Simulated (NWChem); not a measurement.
**the pair CH4BCl···N2O: a chain of runs**

Aim: a single-point energy (singlet CH4BClN2O, M06-2X/def2-SVPD), then a single-point energy (singlet CH4BCl, M06-2X/def2-SVPD), then a single-point energy (singlet N2O, M06-2X/def2-SVPD), then the energy (singlet CH4BCl, M06-2X/def2-SVPD), then a single-point energy (singlet N2O, M06-2X/def2-SVPD) of CH4BClN2O and its partners. 

The calculation is run with NWChem 7.3.0.

### 1 Starting point

The species is CH4BClN2O (10 atoms), meant as a singlet with charge 0. The two molecules were placed rigidly side by side, at 1.3 times their contact distance; the pair isn't optimised.

Bond lengths: C1–B2 1.548 Å, B2–Cl3 1.750 Å, N8–N9 1.118 Å, N9–O10 1.174 Å, C1–H4 1.090 Å, C1–H5 1.097 Å, C1–H6 1.097 Å, B2–H7 1.194 Å. Angles: C1–B2–Cl3 121.7°, N8–N9–O10 180.0°, C1–B2–H7 122.7°, Cl3–B2–H7 115.6°, B2–C1–H4 114.9°, B2–C1–H5 109.5°, B2–C1–H6 108.9°, H4–C1–H5 109.3°, H4–C1–H6 109.0°, H5–C1–H6 104.9°.

### 2 The energy at M06-2X/def2-SVPD (run 1)

Input file nw.nw:

```
start nw
title "CH4BClN2O"
memory total 2200 mb
geometry units angstrom noautosym nocenter noautoz
 C     -0.627240     0.333010    -0.120290
 B      0.768860    -0.304190     0.084710
 Cl     0.966660    -1.847190     0.886910
 H     -1.462740    -0.264290     0.244310
 H     -0.776240     0.551510    -1.184490
 H     -0.646340     1.312610     0.374010
 H      1.777060     0.218510    -0.285190
 N      0.083440    -1.799960    -4.155210
 N     -0.932630    -1.371090    -4.339810
 O     -1.999720    -0.920590    -4.533590
end
basis spherical bse
 * library def2-SVPD
end
dft
 xc m06-2x
 grid fine
 convergence energy 1e-08
 maxiter 100
 mulliken
 print low
end
task dft energy
```

The run is started by

```console
$ nwchem nw.nw > nw.out
```

Log, shortened:

```text
[...]
 d= 0,ls=0.0,diis     1   -709.6828152852 -9.26D+02  9.20D-03  1.27D+00     6.1
[...]
 d= 0,ls=0.0,diis    10   -709.8214024693 -3.33D-09  6.75D-07  1.33D-08    56.7
         Total DFT energy =     -709.821402469270
      One electron energy =    -1402.287706865994
           Coulomb energy =      537.169859978474
    Exchange-Corr. energy =      -61.334006366074
 Nuclear repulsion energy =      216.630450784324
[...]
      Total Density - Mulliken Population Analysis
     ---------------------------------------------
    Atom       Charge   Shell Charges
 -----------   ------   -------------------------------------------------------
    1 C    6     5.83   1.99  0.89 -0.19  0.08  2.15  0.89  0.02 -0.00
    2 B    5     4.96   1.99  0.88  0.24 -0.08  1.49  0.33  0.08  0.03
    3 Cl  17    17.45   2.00  1.98  1.25  0.68  0.06  5.94  2.15  3.09  0.25  0.02  0.03
    4 H    1     1.08   0.75  0.25  0.02  0.06
    5 H    1     1.04   0.74  0.20  0.02  0.07
    6 H    1     0.99   0.74  0.16  0.02  0.07
    7 H    1     0.66   0.76 -0.10  0.01 -0.02
    8 N    7     7.26   1.99  1.11  0.87  0.13  2.21  0.91  0.05 -0.01
    9 N    7     6.42   1.99  1.05  0.10 -0.17  2.40  0.75  0.10  0.19
   10 O    8     8.32   1.99  1.12  0.74  0.05  2.79  1.51  0.08  0.03  0.00
[...]
```

Run time: 58 s. Hardware: 1 thread of Intel Xeon Platinum 8488C (Sapphire Rapids), shared host; peak memory 0.12 GiB.

### 3 CH4BCl: the energy at M06-2X/def2-SVPD (run 2)

Input file struct.nw:

```
start struct
title "CH4BCl energy"
memory stack 880 mb heap 220 mb global 1100 mb
geometry units atomic noautosym nocenter noautoz
  C     -1.18531181     0.62929770    -0.22731516
  B      1.45293483    -0.57483579     0.16007870
  Cl     1.82672266    -3.49068320     1.67601700
  H     -2.76417799    -0.49943572     0.46167899
  H     -1.46688101     1.04220285    -2.23836170
  H     -1.22140558     2.48047341     0.70677647
  H      3.35815671     0.41292406    -0.53893099
end
basis spherical bse
  * library def2-SVPD
end
dft
  xc m06-2x
  grid fine
  convergence energy 1e-08
  iterations 100
  mulliken
  print low
end
task dft
```

The run is started by

```console
$ nwchem struct.nw > struct.out
```

Log, shortened:

```text
[...]
 d= 0,ls=0.0,diis     1   -525.3340434736 -6.09D+02  7.93D-03  2.09D-01     2.1
[...]
 d= 0,ls=0.0,diis     8   -525.3657139309 -2.04D-09  5.14D-07  1.17D-09    15.9
         Total DFT energy =     -525.365713930919
      One electron energy =     -887.507812416186
           Coulomb energy =      317.718469564564
    Exchange-Corr. energy =      -39.162976319450
 Nuclear repulsion energy =       83.586605240153
[...]
      Total Density - Mulliken Population Analysis
     ---------------------------------------------
    Atom       Charge   Shell Charges
 -----------   ------   -------------------------------------------------------
    1 C    6     5.87   1.99  0.89 -0.17  0.08  2.15  0.91  0.02  0.00
    2 B    5     4.95   1.99  0.88  0.23 -0.08  1.49  0.33  0.08  0.03
    3 Cl  17    17.44   2.00  1.99  1.25  0.68  0.06  5.94  2.15  3.09  0.25  0.02  0.03
    4 H    1     1.08   0.75  0.25  0.02  0.06
    5 H    1     0.99   0.74  0.16  0.02  0.07
    6 H    1     0.99   0.74  0.16  0.02  0.07
    7 H    1     0.68   0.76 -0.08  0.01 -0.02
[...]
```

It took 17 s on 1 thread of Intel Xeon Platinum 8488C (Sapphire Rapids), shared host; peak memory 0.11 GiB.

### 4 N2O: the energy at M06-2X/def2-SVPD (run 3)

Input file nw.nw:

```
start nw
memory 2200 mb
geometry units angstroms noautosym nocenter noautoz
N        0.083440      -1.799960      -4.155210
N       -0.932630      -1.371090      -4.339810
O       -1.999720      -0.920590      -4.533590
end
basis spherical bse
N library def2-SVPD
O library def2-SVPD
end
dft
xc m06-2x
grid fine
convergence energy 1e-08
maxiter 100
mulliken
print low
end
task dft energy
```

The run is started by

```console
$ nwchem nw.nw > nw.out
```

Log, shortened:

```text
[...]
 d= 0,ls=0.0,diis     1   -184.3483987344 -2.46D+02  1.93D-02  1.06D+00     0.5
[...]
 d= 0,ls=0.0,diis    10   -184.4549148160 -2.13D-09  4.66D-07  6.62D-10     3.6
         Total DFT energy =     -184.454914816005
      One electron energy =     -371.512511646661
           Coulomb energy =      147.881919434232
    Exchange-Corr. energy =      -22.172234238577
 Nuclear repulsion energy =       61.347911635001
[...]
      Total Density - Mulliken Population Analysis
     ---------------------------------------------
    Atom       Charge   Shell Charges
 -----------   ------   -------------------------------------------------------
    1 N    7     7.24   1.99  1.11  0.86  0.13  2.22  0.90  0.05 -0.01
    2 N    7     6.45   1.99  1.05  0.11 -0.16  2.40  0.75  0.10  0.22
    3 O    8     8.30   1.99  1.12  0.74  0.05  2.79  1.50  0.08  0.03  0.01
[...]
```

Wall time 4.2 s (1 thread of Intel Xeon Platinum 8488C (Sapphire Rapids), shared host); peak memory 0.11 GiB.

### 5 CH4BCl among ghost functions: a single-point energy at M06-2X/def2-SVPD (with ghost functions) (run 4)

Input file a.nw:

```
start a
memory stack 880 mb heap 220 mb global 1100 mb
charge 0
geometry units au noautosym nocenter noautoz
   C   -1.18531181   0.62929770  -0.22731516
   B    1.45293483  -0.57483579   0.16007870
   Cl   1.82672266  -3.49068320   1.67601700
   H   -2.76417799  -0.49943572   0.46167899
   H   -1.46688101   1.04220285  -2.23836170
   H   -1.22140558   2.48047341   0.70677647
   H    3.35815671   0.41292406  -0.53893099
   bqN      0.157679    -3.401431    -7.852209
   bqN     -1.762415    -2.590985    -8.201052
   bqO     -3.778923    -1.739663    -8.567243
end
basis spherical bse
   C library def2-SVPD
   B library def2-SVPD
   Cl library def2-SVPD
   H library def2-SVPD
   bqN library N def2-SVPD
   bqO library O def2-SVPD
end
dft
   xc m06-2x
   grid fine
   convergence energy 1e-08
   iterations 100
   mulliken
   noprint "final vectors analysis"
end
task dft energy
```

The run is started by

```console
$ nwchem a.nw > a.out
```

Log, shortened:

```text
[...]
          Wavefunction type:  closed shell.
          No. of atoms     :    10
          No. of electrons :    32
[...]
          Charge           :     0
          Spin multiplicity:     1
[...]
          AO basis - number of functions:   162
[...]
              XC Information
              --------------
                       M06-2X Method XC Functional
                     Hartree-Fock (Exact) Exchange  0.540
                        M06-2X Exchange Functional  1.000
                      M06-2X Correlation Potential  1.000
[...]
 d= 0,ls=0.0,diis     1   -525.3341287733 -6.09D+02  4.97D-03  2.09D-01     5.9
[...]
 d= 0,ls=0.0,diis     8   -525.3658011657 -6.17D-09  3.21D-07  1.20D-09    44.2
         Total DFT energy =     -525.365801165688
      One electron energy =     -887.507125434346
           Coulomb energy =      317.717495998831
    Exchange-Corr. energy =      -39.162776970327
 Nuclear repulsion energy =       83.586605240153
[...]
      Total Density - Mulliken Population Analysis
     ---------------------------------------------
    Atom       Charge   Shell Charges
 -----------   ------   -------------------------------------------------------
    1 C    6     5.83   1.99  0.89 -0.19  0.07  2.15  0.89  0.02 -0.00
    2 B    5     4.95   1.99  0.88  0.24 -0.09  1.49  0.33  0.08  0.03
    3 Cl  17    17.45   2.00  1.98  1.25  0.68  0.06  5.94  2.15  3.09  0.25  0.02  0.03
    4 H    1     1.08   0.75  0.25  0.02  0.06
    5 H    1     1.03   0.74  0.20  0.02  0.07
    6 H    1     0.99   0.74  0.16  0.02  0.07
    7 H    1     0.66   0.77 -0.09  0.01 -0.02
    8 X    0    -0.00   0.00 -0.00  0.00 -0.00 -0.00  0.00  0.00 -0.00
    9 X    0    -0.00  -0.00  0.00 -0.00 -0.00  0.00 -0.00 -0.00  0.00
   10 X    0     0.00   0.00 -0.00  0.00  0.00 -0.00  0.00  0.00 -0.00  0.00
[...]
```

It took 45 s on 1 thread of Intel Xeon Platinum 8488C (Sapphire Rapids), shared host; peak memory 0.12 GiB.

### 6 N2O among ghost functions: a single-point energy at M06-2X/def2-SVPD (with ghost functions) (run 5)

Input file job.nw:

```
echo
start job
title "N2O energy"
memory stack 880 mb heap 220 mb global 1100 mb
geometry units atomic noautosym nocenter noautoz
  N   0.15767875 -3.40143144 -7.85220889
  N  -1.76241528 -2.59098459 -8.20105233
  O  -3.77892313 -1.73966297 -8.56724346
  bqC     -1.185312     0.629298    -0.227315
  bqB      1.452935    -0.574836     0.160079
  bqCl     1.826723    -3.490683     1.676017
  bqH     -2.764178    -0.499436     0.461679
  bqH     -1.466881     1.042203    -2.238362
  bqH     -1.221406     2.480473     0.706776
  bqH      3.358157     0.412924    -0.538931
end
basis spherical bse
  N library def2-SVPD
  O library def2-SVPD
  bqC library C def2-SVPD
  bqB library B def2-SVPD
  bqCl library Cl def2-SVPD
  bqH library H def2-SVPD
end
dft
  xc m06-2x
  grid fine
  convergence energy 1e-08
  iterations 100
  mulliken
  noprint "final vectors analysis"
end
task dft
```

The run is started by

```console
$ nwchem job.nw > job.out
```

Log, shortened:

```text
[...]
          Wavefunction type:  closed shell.
          No. of atoms     :    10
          No. of electrons :    22
[...]
          Charge           :     0
          Spin multiplicity:     1
[...]
          AO basis - number of functions:   162
[...]
              XC Information
              --------------
                       M06-2X Method XC Functional
                     Hartree-Fock (Exact) Exchange  0.540
                        M06-2X Exchange Functional  1.000
                      M06-2X Correlation Potential  1.000
[...]
 d= 0,ls=0.0,diis     1   -184.3486774205 -2.46D+02  7.73D-03  1.06D+00     5.2
[...]
 d= 0,ls=0.0,diis    10   -184.4553437738 -2.14D-09  1.86D-07  6.47D-10    53.0
         Total DFT energy =     -184.455343773847
      One electron energy =     -371.502841741958
           Coulomb energy =      147.870742324451
    Exchange-Corr. energy =      -22.171151456405
 Nuclear repulsion energy =       61.347907100064
[...]
      Total Density - Mulliken Population Analysis
     ---------------------------------------------
    Atom       Charge   Shell Charges
 -----------   ------   -------------------------------------------------------
    1 N    7     7.27   1.99  1.11  0.87  0.13  2.22  0.91  0.05 -0.01
    2 N    7     6.41   1.99  1.05  0.10 -0.17  2.40  0.75  0.10  0.19
    3 O    8     8.31   1.99  1.12  0.74  0.05  2.79  1.51  0.08  0.03  0.00
    4 X    0    -0.00  -0.00  0.00 -0.00 -0.00  0.00 -0.00 -0.00 -0.00
    5 X    0     0.00  -0.00  0.00 -0.00  0.00 -0.00  0.00 -0.00  0.00
    6 X    0     0.00   0.00 -0.00 -0.00  0.00 -0.00 -0.00 -0.00 -0.00  0.00 -0.00 -0.00
    7 X    0     0.00   0.00  0.00 -0.00  0.00
    8 X    0     0.00  -0.00  0.00 -0.00  0.00
    9 X    0    -0.00  -0.00 -0.00 -0.00 -0.00
   10 X    0    -0.00  -0.00  0.00  0.00 -0.00
[...]
```

It took 54 s on 1 thread of Intel Xeon Platinum 8488C (Sapphire Rapids), shared host; peak memory 0.12 GiB.

### 7 Outcome

```
                                                                                                                 quantity          value
                                                                                    run 1, M06-2X/def2-SVPD: total energy  -709.82140 Eh
                                                                                                     CH4BCl: total energy  -525.36571 Eh
                                                                                                        N2O: total energy  -184.45491 Eh
                                                                               CH4BCl among ghost functions: total energy  -525.36580 Eh
                                                                              CH4BCl among ghost functions: dipole moment         1.50 D
                                                                                  N2O among ghost functions: total energy  -184.45534 Eh
                                                                                 N2O among ghost functions: dipole moment         0.27 D
              interaction energy of the rigid parts CH4BCl and N2O (parts in their own basis; closest atoms 3.70 Å apart)      -0.021 eV
interaction energy of the rigid parts CH4BCl and N2O (parts in the whole basis, counterpoise; closest atoms 3.70 Å apart)      -0.007 eV
```

What this shows: The interaction energy of the rigid parts CH4BCl and N2O (parts in their own basis; closest atoms 3.70 Å apart) is −0.02 eV (−0.5 kcal/mol): the parts attract. Without counterpoise this holds the superposition error of the basis. The interaction energy of the rigid parts CH4BCl and N2O (parts in the whole basis, counterpoise; closest atoms 3.70 Å apart) is −0.01 eV (−0.2 kcal/mol). The basis-set superposition error is 1.4 kJ/mol. Mulliken charges (run 1, M06-2X/def2-SVPD) run from -0.45 on Cl3 to +0.58 on N9; in a basis this large or diffuse they mean little. Mulliken charges (N2O) run from -0.30 on O3 to +0.55 on N2; in a basis this large or diffuse they mean little.
